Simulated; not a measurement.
# Cs: from a guess to a relaxed structure, part 3 of 3

Aim: relax a trial structure of Cs and see where it ends, then test the end with a random kick.

DFT PBE, scalar-relativistic, plane waves, PAW.

### Step 11. The kicked end on a coarse mesh

The end of the kicked run is made exact in the group found at a tolerance of 0.05 Å and reduced to its primitive cell.

File input.yaml:

```yaml
crystal:
  lattice:
    - [5.5700758313, 0.0, 0.0]
    - [-0.1316039323, 9.0214380632, 0.0]
    - [-0.3104155611, -0.0791463944, 9.4416712956]
  atoms:
    - { symbol: Cs, position: [0.7435562551, 0.7471636912, 0.919614269] }
    - { symbol: Cs, position: [0.2378138649, 0.7510307043, 0.4193428222] }
    - { symbol: Cs, position: [0.2598357773, 0.2486152964, 0.0776858125] }
    - { symbol: Cs, position: [0.7587941027, 0.253190308, 0.5833570964] }
basis:
  ecutwfc: 420
kpoints:
  mp_grid: { grid: [4, 2, 2] }
hamiltonian:
  xc: pbe
scf:
  occupations: { method: gaussian, width: 0.1 }
  lower_state_search: "off"
output:
  forces: true
  stress: true
  eigenvalues: true
```

Run with:

```sh
$ dft run input.yaml --threads 1 --pin off --max-ram 2560MiB --backend cpu --events-out ev --progress --plain --runs-dir out
```

Standard output, cut to the lines that bear on the results:

```text
[...]
SCF converged after 6 iterations
Free energy (F): -22683.135721 eV
[...]
E sigma→0 (E₀):  -22683.127796 eV
Entropy (-TS):   -0.015850 eV (-3.962 meV/atom)
Fermi energy:    2.121192 eV
[...]
--- Forces (eV/Å), atoms counted from 1 ---
  atom   1  Cs    -0.00198224     0.00791327    -0.00068820
  atom   2  Cs     0.00433992     0.00312552     0.00009532
  atom   3  Cs     0.00028803    -0.00193109     0.01553822
  atom   4  Cs    -0.00264536    -0.00910711    -0.01494639
[...]
--- Stress (GPa, compression-positive) ---
       -0.009702       0.016921       0.031009
        0.016921      -0.025656       0.009731
        0.031009       0.009731      -0.037315
  P = ⅓ Tr σ = -0.0242 GPa (-0.242 kbar)
--- Band table (eV; the first three rows and the last of 12) ---
[... band rows left out ...]
[...]
```

Run time: 9.8 s. Hardware: 1 thread of Intel Xeon Platinum 8259CL at 2.50GHz (Skylake/Cascade Lake), shared host; peak memory 0.54 GiB.

Read-out: pressure 0.0 GPa, largest force 0.02 eV/Å, gap on this mesh none (metal). The coarse relaxation is skipped.

### Step 12. Full relaxation (after the kick)

Changes to input.yaml since step 11:

```diff
@@ -13,3 +13,3 @@
 kpoints:
-  mp_grid: { grid: [4, 2, 2] }
+  mp_grid: { grid: [8, 6, 6] }
 hamiltonian:
@@ -18,3 +18,2 @@
   occupations: { method: gaussian, width: 0.1 }
-  lower_state_search: "off"
 output:
@@ -23 +22,6 @@
   eigenvalues: true
+relax:
+  adjacent_minimum: "off"
+  f_tol: 0.01
+  max_steps: 80
+  cell: { stress_tol: 0.05 }
```

Run with:

```sh
$ dft run input.yaml --threads 1 --pin off --max-ram 2560MiB --backend cpu --events-out ev --progress --plain --runs-dir out
```

Standard output:

```text
Warning: RAYON_NUM_THREADS=1 ignored (pool sized by the plan → 1); use --threads N
Engine: dft, x86_64-unknown-linux-gnu
Pseudopotentials: kind: paw
Pseudopotential: Cs, paw, valence charge 9, recommended cutoff 420 eV (normal), Cs.paw
Functional definition: PBE
  parameter kappa = 0.804
  parameter beta = 0.06672455060314922
  exchange = pbe_x(kappa = kappa, mu = beta*pi^2/3)
  correlation = pbe_c(beta = beta)
Crystal: 4 atoms, lattice volume = 474.445 Å³
Basis set: ecut = 420 eV, 9259 PW (Γ), exchange–correlation on 80×128×128 points (8 copies of the dense FFT grid, shifted against one another)
Bands: 22, of which v1, the nominal top of the filled ones, is band 18 counted from 1 (17 counted from 0)
Symmetry: 1 space group operations
Space group: P1 (ITA 1), of the structure as read, at distance tolerance 7.8e-5 Å
k-points: 148 of 288 (time reversal used)
Non-local potential: Cs, projectors of the file, l = 0: 3, l = 1: 2, l = 2: 2, l = 3: 2
PAW form: soft (Blöchl's): semilocal exchange-correlation on the pseudo side does not see the compensation charge
PAW one-centre angular grid: Cs, 194 points (default); XC on 64 Gauss nodes
Initial density: superposition of atomic densities (neutral atoms: chi_scale 0, normalization atom), corrected by the library's trained network
Initial wavefunctions: pseudopotential atomic-orbital guess
Functional: x = pbe(κ = 0.804, μ = 0.2195149727645171), c = pbe(β = 0.06672455060314922)
SCF iter   1: F=—  HF=-22683.068794 eV  |F-HF|=—  |Δ(HF+E_count)|=         —  Δρ=3.40e-4  dr2=1.34e-3  ethr=1.77e-3  ⟨swp⟩=6.6  Hψ=15715  notcnv=0
preconditioner: auto → Kerker (q_TF=auto, 1.775 Å⁻¹)  [metal: Δε(μ)=0.005 eV  Ē_g=1.242 eV  σ=0.100 eV  W_gap=0.03  n_scr=42 (ndim 8)  ℏωp=3.4 eV  f_vac=0.000  D(μ)=5.09/eV (n_scr^D=22)]
SCF iter   2: F=—  HF=-22683.068900 eV  |F-HF|=—  |Δ(HF+E_count)|=   1.06e-4  Δρ=1.92e-4  dr2=6.02e-4  ethr=3.71e-6  ⟨swp⟩=2.9  Hψ=7381  notcnv=0
SCF iter   3: F=—  HF=-22683.069124 eV  |F-HF|=—  |Δ(HF+E_count)|=   2.24e-4  Δρ=8.94e-5  dr2=1.57e-4  ethr=1.67e-6  ⟨swp⟩=3.0  Hψ=6031  notcnv=0
SCF iter   4: F=—  HF=-22683.069153 eV  |F-HF|=—  |Δ(HF+E_count)|=   2.89e-5  Δρ=3.01e-5  dr2=9.58e-6  ethr=4.35e-7  ⟨swp⟩=2.2  Hψ=4125  notcnv=0
SCF iter   5: F=—  HF=-22683.069226 eV  |F-HF|=—  |Δ(HF+E_count)|=   7.34e-5  Δρ=7.62e-6  dr2=5.86e-7  ethr=2.66e-8  ⟨swp⟩=3.0  Hψ=6121  notcnv=0
SCF iter   6: F=-22683.069227 eV  HF=-22683.069227 eV  |F-HF|=3.01e-8  |Δ(HF+E_count)|=   4.96e-7  Δρ=2.62e-6  dr2=8.72e-8  ethr=2.78e-10  ⟨swp⟩=9.6  Hψ=16631  notcnv=0
SCF 1 converged in 6 iterations: F = -22683.069227 eV  dr2 = 8.72e-8
relax step   1: F+E_penalty+E_count = -22683.06922664 eV  Δ(F+E_penalty+E_count) = +0.000e0 eV  max|allowed force component| = 1.454e-2 eV/Å  Δτ_max = 0.0000 Å  P = -0.018 GPa  Ω = 474.445 Å³  (6 SCF iters, dr2 threshold 1.00e-7 eV, accepted)
Crystal: 4 atoms, lattice volume = 474.095 Å³
Basis set: ecut = 420 eV, 9253 PW (Γ), exchange–correlation on 80×128×128 points (8 copies of the dense FFT grid, shifted against one another)
Initial density: handed on by an earlier stage of this run
Initial wavefunctions: those handed on with the density
```

It took 2.8 min on 1 thread of Intel Xeon Platinum 8259CL at 2.50GHz (Skylake/Cascade Lake), shared host.

The run hit its time limit, so its numbers aren't used.

### Step 13. Results

This closing draws on all 3 parts. Changes of volume or cell count from the first structure of part 1.

| quantity | value |
| --- | --- |
| symmetry at the first end (tolerance 0.05 Å) | space group Pm-3m (No. 221) |
| conventional cell | a = 5.044 Å, b = 5.044 Å, c = 5.044 Å, α = 90.00°, β = 90.00°, γ = 90.00° |
| volume | 128.29 Å³/atom |
| energy over the standard state | +0.09 eV/atom |
| gap on the mesh | none (metal) |

What this shows: The symmetry goes from space group P4/mmm (No. 123) to space group Pm-3m (No. 221) (read at 0.05 Å; 0.001 Å gives P4/mmm (No. 123)), and the volume per atom shrinks by 10.3 % from the first guess. It lies above the element's standard state, so it is metastable at best. The kicked cell fell well below the first end on the coarse mesh, so that end is a saddle point or a shallow minimum.
